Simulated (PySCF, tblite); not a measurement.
**C₄H₁₂BP: geometry, infrared bands and NMR shifts**

What infrared bands and NMR shifts should C₄H₁₂BP (`[BH3-][P@@H+](C)CC=C`) show?

The runs use tblite 0.8.0 and PySCF 2.14.0, with density-fitted response routines of our own; the level of theory stands in each step. All values are computed, except where a source is named. Atoms count from 0, in the outputs and in this text.

**1. The starting structure**

18 atoms, charge 0, multiplicity 1; geometry from: force field or distance geometry start.

Bonds of the start (Å): B0–P1 1.88, P1–C2 1.82, P1–C3 1.82, C3–C4 1.51, C4–C5 1.33, B0–H6 1.19, B0–H7 1.18, B0–H8 1.19, P1–H9 1.42, C2–H10 1.10, C2–H11 1.11, C2–H12 1.12, C3–H13 1.11, C3–H14 1.11, C4–H15 1.08, C5–H16 1.09, C5–H17 1.08.

**2. Geometry optimisation with GFN2-xTB**

The job: settings as JSON, then the geometry in Å.

```
{"job": {"kind": "relax", "xc": "GFN2-xTB", "basis": "xTB"}, "charge": 0, "multiplicity": 1}
B     -1.996500     1.336300    -0.454100
P     -0.601600     0.348300     0.319000
C     -1.211200    -1.283900     0.847600
C      0.742900     0.147400    -0.893900
C      1.886800    -0.630000    -0.283300
C      2.678600    -0.096100     0.638600
H     -1.596800     2.410300    -0.790900
H     -2.414700     0.761600    -1.401100
H     -2.876000     1.475100     0.342800
H     -0.121400     1.037300     1.459600
H     -0.404800    -1.858900     1.319700
H     -1.597100    -1.836100    -0.040800
H     -2.052500    -1.144200     1.581300
H      0.350200    -0.415200    -1.764000
H      1.087900     1.146000    -1.226900
H      2.089300    -1.631300    -0.638200
H      3.512600    -0.667800     1.045300
H      2.515700     0.907500     1.007700
```

On the command line:

```console
$ OMP_NUM_THREADS=1 python probes_run.py task.json out
```

One launch serves the whole session: the jobs run in the order shown.

Output:

```text
step      E/eV     max force
  0    -500.33266    1.969
  1    -500.45948    1.025
  2    -500.56189    0.770
  3    -500.60101    0.692
  4    -500.63791    0.382
  5    -500.65251    0.299
  6    -500.66061    0.256
  7    -500.67286    0.288
  8    -500.68225    0.211
  9    -500.68912    0.149
 10    -500.69352    0.143
 11    -500.69686    0.125
 12    -500.69938    0.112
 13    -500.70128    0.108
 14    -500.70258    0.094
 15    -500.70357    0.098
 16    -500.70438    0.068
 17    -500.70510    0.075
 18    -500.70578    0.060
 19    -500.70643    0.064
 20    -500.70706    0.059
 21    -500.70774    0.075
 22    -500.70850    0.093
 23    -500.70933    0.088
 24    -500.71024    0.089
 25    -500.71135    0.107
 26    -500.71291    0.148
 27    -500.71493    0.137
 28    -500.71701    0.119
 29    -500.71867    0.104
 30    -500.71983    0.087
 31    -500.72067    0.087
 32    -500.72123    0.046
 33    -500.72151    0.043
 34    -500.72168    0.032
 35    -500.72184    0.039
 36    -500.72203    0.035
 37    -500.72221    0.031
 38    -500.72240    0.032
 39    -500.72260    0.044
 40    -500.72286    0.053
 41    -500.72317    0.047
 42    -500.72348    0.040
 43    -500.72374    0.044
 44    -500.72397    0.050
 45    -500.72419    0.043
 46    -500.72442    0.047
 47    -500.72464    0.041
 48    -500.72489    0.056
 49    -500.72516    0.056
 50    -500.72539    0.035
 51    -500.72553    0.039
 52    -500.72566    0.038
 53    -500.72584    0.045
 54    -500.72608    0.052
 55    -500.72634    0.046
 56    -500.72656    0.037
 57    -500.72674    0.033
 58    -500.72693    0.048
 59    -500.72713    0.044
 60    -500.72730    0.028
 61    -500.72743    0.032
 62    -500.72760    0.038
 63    -500.72788    0.065
 64    -500.72829    0.077
 65    -500.72866    0.054
 66    -500.72888    0.030
 67    -500.72901    0.025
 68    -500.72914    0.030
 69    -500.72929    0.031
 70    -500.72944    0.023
 71    -500.72953    0.019
 72    -500.72959    0.020
 73    -500.72969    0.028
 74    -500.72985    0.034
 75    -500.73004    0.034
 76    -500.73016    0.026
 77    -500.73023    0.017
 78    -500.73027    0.020
 79    -500.73032    0.019
 80    -500.73037    0.016
 81    -500.73040    0.018
 82    -500.73044    0.016
 83    -500.73050    0.021
 84    -500.73056    0.020
 85    -500.73062    0.019
 86    -500.73066    0.015
 87    -500.73070    0.017
 88    -500.73075    0.021
 89    -500.73080    0.018
 90    -500.73086    0.014
 91    -500.73091    0.015
 92    -500.73096    0.017
 93    -500.73103    0.015
 94    -500.73109    0.016
 95    -500.73114    0.013
 96    -500.73117    0.013
 97    -500.73119    0.013
 98    -500.73122    0.009
```

Step by step: (not every step is listed)

```csv
step,energy from step 0 (eV),largest force (eV/Å)
0,0.0000,1.9694
1,-0.1268,1.0251
2,-0.2292,0.7696
3,-0.2683,0.6919
4,-0.3053,0.3817
5,-0.3199,0.2987
6,-0.3280,0.2556
7,-0.3402,0.2876
8,-0.3496,0.2107
16,-0.3717,0.0677
24,-0.3776,0.0894
32,-0.3886,0.0463
40,-0.3902,0.0527
48,-0.3922,0.0563
56,-0.3939,0.0367
64,-0.3956,0.0768
72,-0.3969,0.0199
80,-0.3977,0.0161
88,-0.3981,0.0206
93,-0.3984,0.0154
94,-0.3984,0.0159
95,-0.3985,0.0127
96,-0.3985,0.0132
97,-0.3985,0.0127
98,-0.3986,0.0094
```

Distances of close pairs at the start and the end, largest changes first:

```csv
bond,before (Å),after (Å),change (Å)
B0–P1,1.876,1.912,+0.036
C2–H12,1.125,1.089,-0.036
P1–C3,1.822,1.851,+0.029
C2–H11,1.115,1.090,-0.025
C3–C4,1.512,1.490,-0.022
P1–H9,1.416,1.398,-0.018
C3–H14,1.108,1.093,-0.014
C3–H13,1.108,1.094,-0.014
```

The final coordinates are the input of the step that follows.

**3. Vibrational analysis with GFN2-xTB**

The job: settings as JSON, then the geometry in Å.

```
{"job": {"kind": "ir", "xc": "GFN2-xTB", "basis": "xTB"}, "charge": 0, "multiplicity": 1}
B     -2.162010     1.406404    -0.518263
P     -0.734428     0.410954     0.274176
C     -1.167666    -1.290666     0.795242
C      0.762633     0.184887    -0.790293
C      1.822737    -0.633270    -0.136411
C      2.821275    -0.120767     0.560829
H     -1.714707     2.468519    -0.813531
H     -2.457534     0.735474    -1.463290
H     -3.016933     1.454834     0.309652
H     -0.100448     0.848468     1.440767
H     -0.325499    -1.807645     1.250341
H     -1.513971    -1.838092    -0.081384
H     -1.989478    -1.230818     1.507155
H      0.415583    -0.272661    -1.721268
H      1.122883     1.192015    -1.016936
H      1.728305    -1.705865    -0.243886
H      3.561291    -0.739902     1.037698
H      2.939209     0.944448     0.677778
```

Output:

```text
mode    cm-1     km/mol
  1      45.3      4.02
  2      65.1      1.89
  3     123.1      4.69
  4     151.3      1.39
  5     173.1      0.18
  6     185.6      0.55
  7     217.1      0.14
  8     271.7      0.42
  9     413.2      2.25
 10     531.4      2.37
 11     611.3     17.54
 12     663.2     28.07
 13     696.2      5.91
 14     731.6      4.44
 15     740.6     19.89
 16     796.6     25.00
 17     826.3     14.77
 18     880.6     59.15
 19     889.5     21.14
 20     900.9     44.76
 21     958.5    105.02
 22     965.4     51.65
 23    1023.7     16.48
 24    1045.7     17.52
 25    1086.4    158.88
 26    1169.8     14.14
 27    1195.3     25.97
 28    1203.4     38.59
 29    1206.5     33.20
 30    1289.6      6.12
 31    1311.3      5.96
 32    1402.2      3.32
 33    1427.9      3.05
 34    1428.7      2.30
 35    1438.9      4.54
 36    1702.8     21.51
 37    2257.5    272.08
 38    2395.3    166.07
 39    2441.7    176.75
 40    2456.3    155.49
 41    2943.4     11.39
 42    2953.5      9.83
 43    2995.1      3.87
 44    3007.5      4.53
 45    3012.7      9.46
 46    3057.1     29.37
 47    3099.0     18.39
 48    3130.7     40.50
```

The strongest bands and the atoms that carry them (share of the mass-weighted mode):

```csv
cm⁻¹,km/mol,atoms
881,59.1,"H12 31 %, H10 24 %, C2 15 %"
958,105.0,"H9 20 %, C3 15 %, H16 13 %"
965,51.6,"H9 32 %, C3 11 %"
1086,158.9,"H7 29 %, H6 26 %, H8 26 %, B0 16 %"
2258,272.1,H9 97 %
2395,166.1,H7 92 %
2442,176.8,H8 89 %
2456,155.5,H6 90 %
```

**4. NMR shieldings: PBE0/pcSseg-1**

Same as in step 3 but for these lines:

```diff
@@ -1,2 +1,2 @@
-{"job": {"kind": "ir", "xc": "GFN2-xTB", "basis": "xTB"}, "charge": 0, "multiplicity": 1}
+{"job": {"kind": "nmr", "xc": "PBE0", "basis": "pcSseg-1"}, "charge": 0, "multiplicity": 1}
 B     -2.162010     1.406404    -0.518263
```

With the program's defaults for keys left out, this is: GIAO PBE0/pcSseg-1 NMR shielding, non-relativistic, gas phase.

Output:

```text
coarse grid: 14496 points
cycle   1  E = -525.3027186032  dE =  4.444e-01  |g| = 4.927e-01  |ddm| = 3.561e+00
cycle   2  E = -525.3096711241  dE = -6.953e-03  |g| = 4.758e-01  |ddm| = 1.112e+00
cycle   3  E = -525.3776567302  dE = -6.799e-02  |g| = 4.507e-02  |ddm| = 5.472e-01
cycle   4  E = -525.3779484965  dE = -2.918e-04  |g| = 3.216e-02  |ddm| = 6.710e-02
cycle   5  E = -525.3782104380  dE = -2.619e-04  |g| = 6.712e-03  |ddm| = 2.861e-02
cycle   6  E = -525.3782228444  dE = -1.241e-05  |g| = 1.218e-03  |ddm| = 9.381e-03
cycle   7  E = -525.3782232157  dE = -3.713e-07  |g| = 2.748e-04  |ddm| = 1.405e-03
final grid: 132432 points
cycle   8  E = -525.4148278236  dE = -3.956e-05  |g| = 8.089e-03  |ddm| = 2.997e-02
cycle   9  E = -525.4148262686  dE =  1.555e-06  |g| = 8.573e-03  |ddm| = 1.363e-02
cycle  10  E = -525.4148452269  dE = -1.896e-05  |g| = 7.971e-04  |ddm| = 7.239e-03
cycle  11  E = -525.4148453893  dE = -1.624e-07  |g| = 2.597e-04  |ddm| = 9.419e-04
cycle  12  E = -525.4148454052  dE = -1.582e-08  |g| = 8.423e-05  |ddm| = 2.507e-04
cycle  13  E = -525.4148454071  dE = -1.990e-09  |g| = 1.336e-05  |ddm| = 9.609e-05
cycle  14  E = -525.4148454072  dE = -5.957e-11  |g| = 2.917e-06  |ddm| = 2.220e-05
converged SCF energy = -525.4148454072

GIAO shielding tensors (ppm)
atom      isotropic    diamagn.    paramagn.     s11        s22        s33       span
  0 B      149.124     189.899     -40.775    144.215    145.633    157.524     13.309
  1 P      321.835     968.786    -646.951    234.296    318.986    412.225    177.929
  2 C      180.078     256.432     -76.353    171.005    180.278    188.952     17.947
  3 C      153.833     256.024    -102.191    138.198    151.034    172.266     34.069
  4 C       44.748     258.120    -213.372    -81.705     52.226    163.722    245.427
  5 C       60.664     254.104    -193.440    -53.944     76.490    159.447    213.390
  6 H       30.854      29.448       1.407     27.244     29.544     35.774      8.530
  7 H       31.021      29.663       1.358     27.785     29.858     35.421      7.636
  8 H       30.941      29.246       1.695     27.453     29.206     36.166      8.713
  9 H       27.348      32.637      -5.289     24.370     25.466     32.209      7.839
 10 H       30.088      32.763      -2.675     24.372     29.248     36.645     12.273
 11 H       30.738      32.090      -1.352     26.952     28.149     37.113     10.161
 12 H       30.467      30.449       0.018     25.664     27.816     37.921     12.258
 13 H       29.512      33.142      -3.630     25.882     28.475     34.179      8.297
 14 H       29.127      33.449      -4.321     24.590     28.457     34.335      9.745
 15 H       25.432      32.569      -7.137     22.837     24.703     28.755      5.918
 16 H       26.124      28.972      -2.848     23.040     25.263     30.070      7.030
 17 H       26.146      31.740      -5.594     22.149     25.404     30.886      8.737
```

Wall time 64 s (1 thread, shared host).

The references, computed at this level on geometries of the same kind, shield at (ppm): 1H TMS 31.72, 13C TMS 186.9, 31P H3PO4 318.4, 11B BF3·OEt2 100.1. Their shielding less the atom's gives the shift. The references are single molecules in the gas phase. Atoms listed in one row are averaged.

```csv
atoms,environment,σ (ppm),δ (ppm),δ scaled to CDCl3
C4,alkene CH,44.7,142.2,136.9
C5,terminal =CH2 carbon,60.7,126.3,121.3
C3,allylic sp3 CH2 bonded to P,153.8,33.1,30.4
C2,methyl carbon bonded to P,180.1,6.8,4.8
H15,hydrogen on an alkene CH,25.43,6.29,6.03
H16,hydrogen on a terminal =CH2 carbon,26.12,5.59,5.38
H17,hydrogen on a terminal =CH2 carbon,26.15,5.57,5.36
H9,"hydrogen on a phosphorus bonded to 2 C, B",27.35,4.37,–
H14,hydrogen on an allylic sp3 CH2 bonded to P,29.13,2.59,2.55
H13,hydrogen on an allylic sp3 CH2 bonded to P,29.51,2.20,2.18
"H10, H11, H12",hydrogen on a methyl carbon bonded to P,30.43,1.29,1.32
"H6, H7, H8",hydrogen on a boron bonded to P,30.94,0.78,–
B0,"boron bonded to P, 3 H",149.1,-49.1,–
P1,"phosphorus bonded to 2 C, B, H",321.8,-3.5,–
```

The scaled column applies a straight-line fit of computed shieldings to shifts measured in CDCl3 (root-mean-square error 0.16 ppm for H, 1.9 ppm for C).

Charges from the same density, by scheme (e):

```csv
atoms,Mulliken,IAO,Hirshfeld,ESP fit
B0,-0.20,-0.68,-0.17,-0.39
P1,0.28,0.92,0.36,0.58
C2,-0.49,-0.63,-0.15,-0.50
C3,-0.39,-0.46,-0.10,-0.29
C4,-0.25,-0.14,-0.04,-0.03
C5,-0.13,-0.32,-0.10,-0.52
```

Mayer bond orders: B0–P1 0.84, P1–C2 0.99, P1–C3 0.93, C3–C4 1.03, C4–C5 1.97.

**5. Outcome**

| quantity | value |
| --- | --- |
| strongest single infrared mode (GFN2-xTB) | 2258 cm⁻¹, 272 km/mol |
| zero-point energy (GFN2-xTB) | 90.8 kcal/mol |
| 13C shifts against TMS (PBE0/pcSseg-1) | 142.2, 126.3, 33.1, 6.8 ppm |
| 1H shifts against TMS (PBE0/pcSseg-1) | 6.29, 5.59, 5.57, 4.37, 2.59, 2.20, 1.29, 0.78 ppm |
| 11B shifts against BF3·OEt2 (PBE0/pcSseg-1) | -49.1 ppm |
| 31P shifts against H3PO4 (PBE0/pcSseg-1) | -3.5 ppm |

What this shows: Over 98 steps the energy fell by 0.399 eV; of the bonded pairs, B0–P1 (with another pair as far) changed most, 1.876 to 1.912 Å. All 48 modes are real, so the xTB geometry is a minimum. The strongest single mode, at 2258 cm⁻¹, moves mainly H9. Unscaled tight-binding wavenumbers are off by several per cent, some by more. Its intensities can rank the bands wrongly. C4 (alkene CH) lies farthest downfield among carbon, at 142.2 ppm; an sp2 carbon of a C=C bond. The most deshielded hydrogen is H15 (hydrogen on an alkene CH), at 6.29 ppm: a vinylic proton, deshielded by the sp2 carbon and the C=C anisotropy. At PBE0/pcSseg-1: Shielding is most anisotropic at C4 (span 245 ppm, paramagnetic term -213 ppm).
